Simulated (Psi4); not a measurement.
# BiH3 (SMILES [H][Bi]([H])[H]): CEPA(1)/def2-TZVPP (density fitting, core potential)

Aim: the energy difference between two shapes of BiH3 at CEPA(1)/def2-TZVPP (density fitting, core potential), from 2 runs. 

The results are computed with Psi4 1.11.

5 further runs of the same task are left out: 2 that didn't finish, 3 set aside as unsound or not needed.

## (1) Starting point

BiH3: 4 atoms, total charge 0, spin state singlet. SMILES: `[H][Bi]([H])[H]`. Geometry: a GFN2-xTB relaxation, a rough one for these elements and not checked as a minimum.

Bond lengths: Bi1–H2 1.772 Å, Bi1–H3 1.770 Å, Bi1–H4 1.770 Å. Angles: H2–Bi1–H3 88.7°, H2–Bi1–H4 88.4°, H3–Bi1–H4 88.7°.

## (2) A single-point energy at CEPA(1)/def2-TZVPP (density fitting, core potential)

job.py reads:

```python
import psi4

psi4.set_memory('1600 MB')
psi4.set_num_threads(1)
psi4.set_output_file('psi4.out', False)

mol = psi4.geometry("""
Bi    -0.006430     0.007130     0.784890
H      1.429510    -0.031540    -0.252160
H     -0.690130     1.249460    -0.274380
H     -0.732940    -1.225060    -0.258360
units angstrom
symmetry c1
""")

psi4.set_options(dict(reference='rhf', scf_type='df', num_frozen_docc=4))

e_tot = psi4.energy("cepa(1)/def2-TZVPP")
print('E =', round(e_tot, 9))
```

Launch:

```console
$ python job.py
```

psi4.out, shortened:

```text
[...]
    !!!  WARNING: ECP capability is in beta. Please check occupations closely.  !!!
[...]
  Running in c1 symmetry.
[...]
  Nuclear repulsion =   21.262378620987977
[...]
  Multiplicity = 1
[...]
  Nalpha       = 13
  Nbeta        = 13
[...]
    Number of basis functions: 92
[...]
   @DF-RHF iter   1:  -215.15900190845591   -2.03911e+00   5.12397e-03 DIIS/ADIIS
[...]
   @DF-RHF iter  11:  -215.26326897770150   -2.21689e-12   2.51078e-09 DIIS
[...]
    Orbital Energies [Eh]
    ---------------------
    Doubly Occupied:
       1A     -6.684435     2A     -4.263019     3A     -4.263005
       4A     -4.258560     5A     -1.322704     6A     -1.322682
       7A     -1.314285     8A     -1.314280     9A     -1.309986
      10A     -0.782932    11A     -0.436675    12A     -0.435968
      13A     -0.369513
[...]
  @DF-RHF Final Energy:  -215.26326897770150
   => Energetics <=
    Nuclear Repulsion Energy =             21.2623786209879775
    One-Electron Energy =                -416.8952060153093271
    Two-Electron Energy =                 180.3695584166198387
    Total Energy =                       -215.2632689777015003
[...]
 Multipole Moments:
 ------------------------------------------------------------------------------------
     Multipole            Electronic (a.u.)      Nuclear  (a.u.)        Total (a.u.)
 ------------------------------------------------------------------------------------
 L = 1.  Multiply by 2.5417464519 to convert [e a0] to [Debye]
 Dipole X            :         -0.0480696            0.0426129           -0.0054567
 Dipole Y            :          0.0527349           -0.0472502            0.0054847
 Dipole Z            :          5.6787982           -5.1996240            0.4791742
 Magnitude           :                                                    0.4792366
[...]
      * SCS-MP2 total energy:                 -215.684707377955
[...]
      * MP2 total energy:                     -215.721865108122
[...]
```

Standard output:

```text
E = -215.713285666
```

It took 17 s on 1 thread of AMD EPYC 7B13 (Zen 3), shared host; peak memory 0.71 GiB.

## (3) The distorted shape, same level

calc.inp reads:

```
memory 1600 mb

molecule system {
  0 1
  Bi
  H 1 r2
  H 1 r3 2 a3
  H 1 r4 2 a4 3 d4

  r2 = 1.773169
  r3 = 1.783971
  a3 = 90.72508
  r4 = 1.813756
  a4 = 89.00991
  d4 = 88.05689
  units angstrom
  symmetry c1
}

set {
  reference       rhf
  scf_type        df
  num_frozen_docc 4
}

energy_value = energy('cepa(1)/def2-TZVPP')
print_variables()
```

Launch:

```console
$ psi4 -i calc.inp -o calc.out -n 1
```

calc.out, shortened:

```text
[...]
    !!!  WARNING: ECP capability is in beta. Please check occupations closely.  !!!
[...]
  Running in c1 symmetry.
[...]
  Nuclear repulsion =   21.028027963001968
[...]
  Multiplicity = 1
[...]
  Nalpha       = 13
  Nbeta        = 13
[...]
    Number of basis functions: 92
[...]
   @DF-RHF iter   1:  -215.15971978251477   -2.05106e+00   5.09612e-03 DIIS/ADIIS
[...]
   @DF-RHF iter  11:  -215.26315356921359   -5.85487e-12   2.69807e-09 DIIS
[...]
    Orbital Energies [Eh]
    ---------------------
    Doubly Occupied:
       1A     -6.686197     2A     -4.264787     3A     -4.264646
       4A     -4.260343     5A     -1.324047     6A     -1.323590
       7A     -1.315891     8A     -1.315789     9A     -1.311684
      10A     -0.779482    11A     -0.439289    12A     -0.430994
      13A     -0.368568
[...]
  @DF-RHF Final Energy:  -215.26315356921359
   => Energetics <=
    Nuclear Repulsion Energy =             21.0280279630019677
    One-Electron Energy =                -416.4117531485382528
    Two-Electron Energy =                 180.1205716163226782
    Total Energy =                       -215.2631535692135856
[...]
 Multipole Moments:
 ------------------------------------------------------------------------------------
     Multipole            Electronic (a.u.)      Nuclear  (a.u.)        Total (a.u.)
 ------------------------------------------------------------------------------------
 L = 1.  Multiply by 2.5417464519 to convert [e a0] to [Debye]
 Dipole X            :         -3.3203317            3.0016910           -0.3186406
 Dipole Y            :         -3.3441192            3.0561387           -0.2879806
 Dipole Z            :         -3.2150371            2.9511645           -0.2638727
 Magnitude           :                                                    0.5040768
[...]
      * SCS-MP2 total energy:                 -215.684308336758
[...]
      * MP2 total energy:                     -215.721226124046
[...]
```

Run time: 18 s. Hardware: 1 thread of AMD EPYC 7B13 (Zen 3), shared host; peak memory 0.71 GiB.

## (4) What came out

Level: CEPA(1)/def2-TZVPP (density fitting, core potential), 4 core orbitals frozen.

| quantity | value |
| --- | --- |
| first shape: total energy | -215.71329 Eh |
| first shape: HOMO energy (Hartree–Fock orbitals) | -10.05 eV |
| first shape: LUMO energy (Hartree–Fock orbitals) | 2.47 eV |
| first shape: HOMO–LUMO gap (Hartree–Fock orbitals) | 12.53 eV |
| first shape: correlation energy (4 core orbitals frozen) | -450.0 mEh |
| distorted shape: total energy | -215.71318 Eh |
| distorted shape: HOMO energy (Hartree–Fock orbitals) | -10.03 eV |
| distorted shape: LUMO energy (Hartree–Fock orbitals) | 2.37 eV |
| distorted shape: HOMO–LUMO gap (Hartree–Fock orbitals) | 12.40 eV |
| distorted shape: correlation energy (4 core orbitals frozen) | -450.0 mEh |
| energy change with the atoms displaced | 0.003 eV |

In words: With the atoms displaced the energy rises by 0.00 eV (0.1 kcal/mol). The first shape isn't relaxed at this level, so the change isn't measured from a minimum.
